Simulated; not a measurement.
# LiHfO2: what a guessed cell relaxes into, part 2 of 2

The task: take a trial cell of LiHfO2 to zero force and stress.

DFT PBE, scalar-relativistic, plane waves, PAW. The steps go on from the part before.

### 4 Another rough relaxation

The end of the coarse run is made exact in the group found at a tolerance of 0.06 Å and reduced to its primitive cell.

Contents of input.yaml:

```yaml
crystal:
  lattice:
    - [3.1235890606, 0.0, 0.0]
    - [0.0, 3.1235890606, 0.0]
    - [0.0, 0.0, 4.2337172442]
  atoms:
    - { symbol: Li, position: [0.5, 0.5, 0.0] }
    - { symbol: Hf, position: [0.0, 0.0, 0.5] }
    - { symbol: O, position: [0.0, 0.0, 0.0] }
    - { symbol: O, position: [0.5, 0.5, 0.5] }
basis:
  ecutwfc: 420
kpoints:
  mp_grid: { grid: [6, 6, 4] }
hamiltonian:
  xc: pbe
scf:
  occupations: { method: gaussian, width: 0.1 }
  lower_state_search: "off"
output:
  forces: true
  stress: true
  eigenvalues: true
relax:
  adjacent_minimum: "off"
  f_tol: 0.04
  max_steps: 70
  cell: { stress_tol: 0.4 }
```

Run with:

```bash
> dft run input.yaml --threads 1 --pin off --max-ram 2560MiB --backend cpu --events-out ev --progress --plain --runs-dir out
```

The program printed (excerpt; [...] marks lines left out):

```text
Warning: RAYON_NUM_THREADS=1 ignored (pool sized by the plan → 1); use --threads N
[...]
Pseudopotentials: kind: paw
Pseudopotential: Li, paw, valence charge 3, recommended cutoff 420 eV (normal), Li.paw
Pseudopotential: Hf, paw, valence charge 26, recommended cutoff 420 eV (normal), Hf.paw
Pseudopotential: O, paw, valence charge 6, recommended cutoff 420 eV (normal), O.paw
Functional definition: PBE
[...]
Crystal: 4 atoms, lattice volume = 41.308 Å³
Basis set: ecut = 420 eV, 823 PW (Γ), exchange–correlation on 48×48×60 points (8 copies of the dense FFT grid, shifted against one another)
Bands: 25, of which v1, the nominal top of the filled ones, is band 21 counted from 1 (20 counted from 0)
Symmetry: 16 space group operations
Space group: P4/mmm (ITA 123), of the structure as read, at distance tolerance 3.5e-5 Å
k-points: 30 of 144
[...]
--- Stress (GPa, compression-positive) ---
        0.100112       0.000000       0.000000
        0.000000       0.100112       0.000000
        0.000000       0.000000       0.161102
  P = ⅓ Tr σ = 0.1204 GPa (1.204 kbar)
--- Band table (eV; the first three rows and the last of 30) ---
[... band rows left out ...]
[...]
--- Relaxed structure (3 steps of the walk, 3 accepted, 1 SCFs on fresh bases) ---
  F+E_penalty+E_count = -17066.10294936 eV   max|allowed force component| = 3.234e-29 eV/Å   (the final SCF, on the basis selected at the relaxed cell)
  cell:  # Å, volume = 41.4010 Å³
    - [3.1338953420899966, 4.350687020607849e-35, 0.0]
    - [-4.350687020607849e-35, 3.1338953420899966, 0.0]
    - [0.0, 0.0, 4.215427844581746]
  atoms:
    - { symbol: Li, position: [0.49999999999999994, 0.49999999999999994, 0.0] }
    - { symbol: Hf, position: [-3.0106248370494435e-37, 1.1666171243566592e-37, 0.4999999999999999] }
    - { symbol: O, position: [4.214874771869221e-37, 2.2203358173239646e-37, 0.0] }
    - { symbol: O, position: [0.49999999999999994, 0.49999999999999994, 0.4999999999999999] }
```

It took 9.2 s on 1 thread of Intel Xeon Platinum 8259CL at 2.50GHz (Skylake/Cascade Lake), shared host; peak memory 0.41 GiB.

The steps of the relaxation:

| step | E - E(step 1) (eV/cell) | largest force component (eV/Å) | pressure (GPa) | volume (Å³) |
| --- | --- | --- | --- | --- |
| 1 | 0.0000 | 0.0000 | 0.22 | 41.31 |
| 2 | -0.0010 | 0.0000 | 0.02 | 41.39 |
| 3 | -0.0012 | 0.0000 | 0.11 | 41.40 |
| 4 | -0.0017 | 0.0000 | 0.12 | 41.40 |

Step 1 is the start. Step 4 repeats the geometry before it on a plane-wave basis chosen anew for that cell, so its energy need not be comparable with the rows above.

|  | before | after | change |
| --- | --- | --- | --- |
| a (Å) | 3.124 | 3.134 | +0.3 % |
| b (Å) | 3.124 | 3.134 | +0.3 % |
| c (Å) | 4.234 | 4.215 | -0.4 % |
| volume (Å³/atom) | 10.33 | 10.35 | +0.2 % |
| shortest distance (Å) | 2.117 | 2.108 | -0.4 % |
| space group (0.01 Å) | P4/mmm | P4/mmm | same |

Forces and stress were held to the start's 16 operations: a distortion of lower symmetry was not tested.

### 5 Final relaxation

The end of the coarse run is made exact in the group found at a tolerance of 0.06 Å and reduced to its primitive cell.

Contents of input.yaml:

```yaml
crystal:
  lattice:
    - [3.1338953421, 0.0, 0.0]
    - [0.0, 3.1338953421, 0.0]
    - [0.0, 0.0, 4.2154278446]
  atoms:
    - { symbol: Li, position: [0.5, 0.5, 0.0] }
    - { symbol: Hf, position: [0.0, 0.0, 0.5] }
    - { symbol: O, position: [0.0, 0.0, 0.0] }
    - { symbol: O, position: [0.5, 0.5, 0.5] }
basis:
  ecutwfc: 420
kpoints:
  mp_grid: { grid: [14, 14, 12] }
hamiltonian:
  xc: pbe
scf:
  occupations: { method: gaussian, width: 0.1 }
output:
  forces: true
  stress: true
  eigenvalues: true
  write_density: true
  write_potential: true
  elf: true
  volumetric_format: npy
relax:
  adjacent_minimum: "off"
  f_tol: 0.01
  max_steps: 80
  cell: { stress_tol: 0.05 }
```

Run with:

```bash
> dft run input.yaml --threads 1 --pin off --max-ram 2560MiB --backend cpu --events-out ev --progress --plain --runs-dir out
```

The program printed (excerpt; [...] marks lines left out):

```text
Warning: RAYON_NUM_THREADS=1 ignored (pool sized by the plan → 1); use --threads N
[...]
Pseudopotentials: kind: paw
Pseudopotential: Li, paw, valence charge 3, recommended cutoff 420 eV (normal), Li.paw
Pseudopotential: Hf, paw, valence charge 26, recommended cutoff 420 eV (normal), Hf.paw
Pseudopotential: O, paw, valence charge 6, recommended cutoff 420 eV (normal), O.paw
Functional definition: PBE
[...]
Crystal: 4 atoms, lattice volume = 41.401 Å³
Basis set: ecut = 420 eV, 823 PW (Γ), exchange–correlation on 48×48×60 points (8 copies of the dense FFT grid, shifted against one another)
Bands: 25, of which v1, the nominal top of the filled ones, is band 21 counted from 1 (20 counted from 0)
Symmetry: 16 space group operations
Space group: P4/mmm (ITA 123), of the structure as read, at distance tolerance 3.5e-5 Å
k-points: 252 of 2352
[...]
  atom   4  O      0.00000000    -0.00000000     0.00000000
[...]
--- Stress (GPa, compression-positive) ---
       -0.017916       0.000000       0.000000
        0.000000      -0.017916       0.000000
        0.000000       0.000000       0.019157
  P = ⅓ Tr σ = -0.0056 GPa (-0.056 kbar)
--- Band table (eV; the first three rows and the last of 252) ---
[... band rows left out ...]
[...]
--- Relaxed structure (3 steps of the walk, 3 accepted, 1 SCFs on fresh bases) ---
  F+E_penalty+E_count = -17066.14931572 eV   max|allowed force component| = 7.198e-30 eV/Å   (the final SCF, on the basis selected at the relaxed cell)
  cell:  # Å, volume = 41.2977 Å³
    - [3.1288631821580246, -2.1808783523114286e-35, 0.0]
    - [-2.1808783523114286e-35, 3.1288631821580246, 0.0]
    - [0.0, 0.0, 4.21844893708412]
  atoms:
    - { symbol: Li, position: [0.5, 0.5, 0.0] }
    - { symbol: Hf, position: [1.7779289397596766e-36, -9.002171846884439e-38, 0.49999999999999994] }
    - { symbol: O, position: [6.9766831813354405e-37, 3.00072394896148e-38, 0.0] }
    - { symbol: O, position: [0.5, 0.5, 0.49999999999999994] }
```

Wall time 69 s (1 thread of Intel Xeon Platinum 8259CL at 2.50GHz (Skylake/Cascade Lake), shared host); peak memory 0.57 GiB.

Relaxation path:

```
step  energy from step 1 (eV/cell)  largest force component (eV/Å)  pressure (GPa)  volume (Å³)
   1                        0.0000                          0.0000           -0.39        41.40
   2                       -0.0007                          0.0000            0.02        41.30
   3                       -0.0007                          0.0000            0.01        41.30
   4                       -0.0003                          0.0000           -0.01        41.30
```

Step 1 is the start. Step 4 repeats the geometry before it on a plane-wave basis chosen anew for that cell, so its energy need not be comparable with the rows above.

|  | before | after | change |
| --- | --- | --- | --- |
| a (Å) | 3.134 | 3.129 | -0.2 % |
| b (Å) | 3.134 | 3.129 | -0.2 % |
| c (Å) | 4.215 | 4.218 | +0.1 % |
| volume (Å³/atom) | 10.35 | 10.32 | -0.2 % |
| shortest distance (Å) | 2.108 | 2.109 | +0.1 % |
| space group (0.01 Å) | P4/mmm | P4/mmm | same |

The run keeps the 16 symmetry operations of the start, so it could not have lowered the symmetry.

Density in a lattice plane of the grid's cell (edges 3.13 and 4.22 Å, at 0.000 of the third edge), which holds Hf and O.

Ten even steps from '0' (0.07 e/Å³) to '9' (35.44 e/Å³):
```
111000000000000011
110000000000000001
000000000000000000
000000000000000000
000000000000000000
000000000000000000
111000000000000011
442100000000000124
874210000000001247
985310000000001358
874210000000001247
442100000000000124
111000000000000011
000000000000000000
000000000000000000
000000000000000000
000000000000000000
110000000000000001
111000000000000011
211000000000000011
```
Columns run along the first of these edges and rows up along the second, over one cell in 18 and 20 even steps from the bottom left corner. Atoms in the plane (fractional): Hf at (0.00, 0.50), O at (0.00, 0.00).

ELF in the same plane.

Ten even steps from '0' (0.04) to '9' (0.84):
```
568998520002589986
899987420002478999
998875310001357889
555432100000123455
221110000000001112
443210001110001234
887642111111124678
999864211111246899
999985211211258999
899986311211368999
999985211211258999
999864211111246899
887642111111124678
443210001110001234
221110000000001112
555432100000123455
998875310001357889
899987420002478999
568998520002589986
247998620002689974
```
Columns run along the first of these edges and rows up along the second, over one cell in 18 and 20 even steps from the bottom left corner. Atoms in the plane (fractional): Hf at (0.00, 0.50), O at (0.00, 0.00).

Both are smooth fields of the valence electrons: close to the nuclei they are not physical.

Outside the cores ELF peaks at 0.83 in the shell around O, 0.6 Å from O.

### 6 Changed: xc_grid 3, f_tol 0.05, max_displacement 0.1

input.yaml: that of step 5 with these lines changed.

```diff
@@ -12,2 +12,3 @@
   ecutwfc: 420
+  xc_grid: 3
 kpoints:
@@ -20,12 +21,9 @@
   forces: true
+  eigenvalues: true
   stress: true
-  eigenvalues: true
-  write_density: true
-  write_potential: true
-  elf: true
-  volumetric_format: npy
 relax:
   adjacent_minimum: "off"
-  f_tol: 0.01
+  f_tol: 0.05
   max_steps: 80
   cell: { stress_tol: 0.05 }
+  max_displacement: 0.1
```

Run with:

```bash
> dft run input.yaml --threads 1 --pin off --max-ram 2560MiB --backend cpu --events-out ev --progress --plain --runs-dir out
```

The program printed (excerpt; [...] marks lines left out):

```text
Warning: RAYON_NUM_THREADS=1 ignored (pool sized by the plan → 1); use --threads N
[...]
Pseudopotentials: kind: paw
Pseudopotential: Li, paw, valence charge 3, recommended cutoff 420 eV (normal), Li.paw
Pseudopotential: Hf, paw, valence charge 26, recommended cutoff 420 eV (normal), Hf.paw
Pseudopotential: O, paw, valence charge 6, recommended cutoff 420 eV (normal), O.paw
Functional definition: PBE
[...]
Crystal: 4 atoms, lattice volume = 41.401 Å³
Basis set: ecut = 420 eV, 823 PW (Γ), exchange–correlation on 72×72×90 points (27 copies of the dense FFT grid, shifted against one another)
Bands: 25, of which v1, the nominal top of the filled ones, is band 21 counted from 1 (20 counted from 0)
Symmetry: 16 space group operations
Space group: P4/mmm (ITA 123), of the structure as read, at distance tolerance 3.5e-5 Å
k-points: 252 of 2352
[...]
  atom   4  O      0.00000000    -0.00000000    -0.00000000
[...]
--- Stress (GPa, compression-positive) ---
       -0.018986       0.000000      -0.000000
        0.000000      -0.018986       0.000000
       -0.000000       0.000000       0.016959
  P = ⅓ Tr σ = -0.0070 GPa (-0.070 kbar)
--- Band table (eV; the first three rows and the last of 252) ---
[... band rows left out ...]
[...]
--- Relaxed structure (3 steps of the walk, 3 accepted, 1 SCFs on fresh bases) ---
  F+E_penalty+E_count = -17066.14933366 eV   max|allowed force component| = 4.418e-29 eV/Å   (the final SCF, on the basis selected at the relaxed cell)
  cell:  # Å, volume = 41.2980 Å³
    - [3.1288701015404228, 0.0, 0.0]
    - [0.0, 3.1288701015404228, 0.0]
    - [0.0, 0.0, 4.2184640336468595]
  atoms:
    - { symbol: Li, position: [0.49999999999999994, 0.49999999999999994, 0.0] }
    - { symbol: Hf, position: [5.420057632811673e-37, -5.813902651112867e-38, 0.5] }
    - { symbol: O, position: [5.645111928983784e-37, -6.00144789792296e-38, 0.0] }
    - { symbol: O, position: [0.49999999999999994, 0.49999999999999994, 0.5] }
```

Wall time 57 s (1 thread of Intel Xeon Platinum 8259CL at 2.50GHz (Skylake/Cascade Lake), shared host); peak memory 0.59 GiB.

| run | ending | energy change | pressure (GPa) | gap (eV) | force (eV/Å) | cycles | time |
| --- | --- | --- | --- | --- | --- | --- | --- |
| step 5 | converged | 0 | 0.0 | 0.00 | 0.00 | - | 69 s |
| variant | converged | 0.0 meV/atom | 0.0 | 0.00 | 0.00 | - | 57 s |

Changing the numerical grids, convergence setting and walk settings leaves the energy as it was (0.0 meV/atom).

### 7 Summary of results

This closing draws on all 2 parts. Changes of volume or cell count from the first structure of part 1.

| quantity | value |
| --- | --- |
| symmetry at the end (tolerance 0.05 Å) | space group P4/mmm (No. 123) |
| conventional cell | a = 3.129 Å, b = 3.129 Å, c = 4.218 Å, α = 90.00°, β = 90.00°, γ = 90.00° |
| volume | 10.32 Å³/atom |
| energy over the elements (uncorrected; H, N, O, F and Cl as molecules) | -2.54 eV/atom |
| gap on the mesh | none (metal) |

In words: The symmetry goes from space group P4mm (No. 99) to space group P4/mmm (No. 123), and the volume per atom shrinks by 12.3 % from the first guess. A negative formation energy is needed for stability but isn't enough; other structures and compounds were not set against it here. No finished test with a distortion of lower symmetry is shown, so the end may be a saddle point. Spin-orbit coupling is left out for Hf. Spin polarisation is off in the runs that give these values; a magnetic solution could lie lower.
